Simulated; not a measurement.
# CH5ClSeSi: vertical spin-state energies from a Python script

The task is vertical spin-state energies, for CH5ClSeSi. SMILES: ClC[SiH2][SeH].

Computed with an electronic-structure code, driven from Python. Level of theory: B3LYP+D4/def2-SVPD.

### 1 The structure

Bond lengths: Cl1–C2 1.750 Å, C2–Si3 1.837 Å, Si3–Se4 2.250 Å, C2–H5 1.095 Å, C2–H6 1.104 Å, Si3–H7 1.504 Å, Si3–H8 1.502 Å, Se4–H9 1.619 Å. Angles: Cl1–C2–Si3 107.9°, Cl1–C2–H5 111.1°, Cl1–C2–H6 109.4°, Si3–C2–H5 109.5°, Si3–C2–H6 109.6°, H5–C2–H6 109.4°, C2–Si3–Se4 112.3°, C2–Si3–H7 111.1°, C2–Si3–H8 110.8°, Se4–Si3–H7 107.8°, Se4–Si3–H8 109.3°, H7–Si3–H8 105.3°, Si3–Se4–H9 88.9°.

The script holds or builds the structure itself.

### 2 The script

File spin.py:

```python
"""Gap between spin states of CH5ClSeSi at one geometry."""

import warnings

import dft as az
from ase import Atoms


def main() -> None:
    warnings.simplefilter("ignore", az.DeckWarning)

    atoms = Atoms(["Cl", "C", "Si", "Se", "H", "H", "H", "H", "H"], positions=[
        (-0.2681, 2.4958, -0.3003),
        (-0.7021, 0.8028, -0.3804),
        (0.7813, -0.1816, 0.0738),
        (0.3927, -2.3962, -0.002),
        (-1.5187, 0.5727, 0.3123),
        (-1.013, 0.5514, -1.4099),
        (1.9315, 0.1157, -0.849),
        (1.2683, 0.1901, 1.4457),
        (-0.7835, -2.1969, 1.0925),
    ])
    ch5clsesi = az.Crystal.molecule_from_ase(atoms)

    model = (
        ch5clsesi.calculation()
        .basis(gaussian="def2-SVPD")
        .functional("B3LYP", dispersion="d4")  # exchange and correlation
    )
    found = {}
    for unpaired in [0, 2]:
        summary = model.spin("collinear", total=unpaired).run(threads=1).report
        s = unpaired / 2
        found[unpaired] = summary["free_energy_ev"]
        print(f"2S+1 = {unpaired + 1}: E = {found[unpaired]:.5f} eV, <S^2> = {abs(summary['mean_field']['state']['spin_squared']):.3f} (pure state {s * (s + 1):.2f})")
    lowest = min(found, key=found.get)
    for unpaired, e in found.items():
        print(f"multiplicity {unpaired + 1}: {(e - found[lowest]):.3f} eV above the lowest")


if __name__ == "__main__":
    main()
```

### 3 What the engine is handed

The package turns the script's settings into the engine's input (first run):

```yaml
crystal:
  periodic: [false, false, false]
  atoms:
    - { symbol: Cl, position_ang: [-0.2681, 2.4958, -0.3003] }
    - { symbol: C, position_ang: [-0.7021, 0.8028, -0.3804] }
    - { symbol: Si, position_ang: [0.7813, -0.1816, 0.0738] }
    - { symbol: Se, position_ang: [0.3927, -2.3962, -0.002] }
    - { symbol: H, position_ang: [-1.5187, 0.5727, 0.3123] }
    - { symbol: H, position_ang: [-1.013, 0.5514, -1.4099] }
    - { symbol: H, position_ang: [1.9315, 0.1157, -0.849] }
    - { symbol: H, position_ang: [1.2683, 0.1901, 1.4457] }
    - { symbol: H, position_ang: [-0.7835, -2.1969, 1.0925] }
basis:
  gaussian:
    orbitals: def2-SVPD
hamiltonian:
  xc: b3lyp
  dispersion: d4
magnetization:
  spin_polarized: true
  initial_magnetization: 0.0
```

### 4 Running it

The run is started by

```sh
$ python spin.py
```

Output:

```text
2S+1 = 1: E = -86856.38783 eV, <S^2> = 0.000 (pure state 0.00)
2S+1 = 3: E = -86852.15666 eV, <S^2> = 2.005 (pure state 2.00)
multiplicity 1: 0.000 eV above the lowest
multiplicity 3: 4.231 eV above the lowest
```

Run time: 29 s. Hardware: 1 thread of Arm Neoverse V2, shared host; peak memory 0.64 GiB.

### 5 Inputs of later runs

The engine's inputs for the other runs:

Run 2, against run 1:

```diff
@@ -21 +21 @@
-  initial_magnetization: 0.0
+  initial_magnetization: 2.0
```

Lines on the test bed's own set-up are left out of the output.

### 6 The runs side by side

The 2 runs, in the order started:

```csv
run,2S+1,energy from run 1 (eV),<S²>,SCF cycles,CPU time (s)
1,1,0.0000,0.00,15,12
2,3,4.2312,2.00,28,17
```

### 7 Summary of results

| quantity | value |
| --- | --- |
| runs compared | 2 |
| lowest | run 1 (2S+1 = 1) |
| next above it by | 4.231 eV |

In order: multiplicity 1 (+0.00 eV) and multiplicity 3 (+4.23 eV), all at the one geometry. Caveats:
- The geometry is a force-field or estimated start, not a minimum of this method, and the basis set is short of its limit. All parts are taken at fixed geometry, without zero-point energy.
- b3lyp holds the VWN-RPA fit, as in Gaussian; the form of ORCA and Turbomole is b3lyp5.
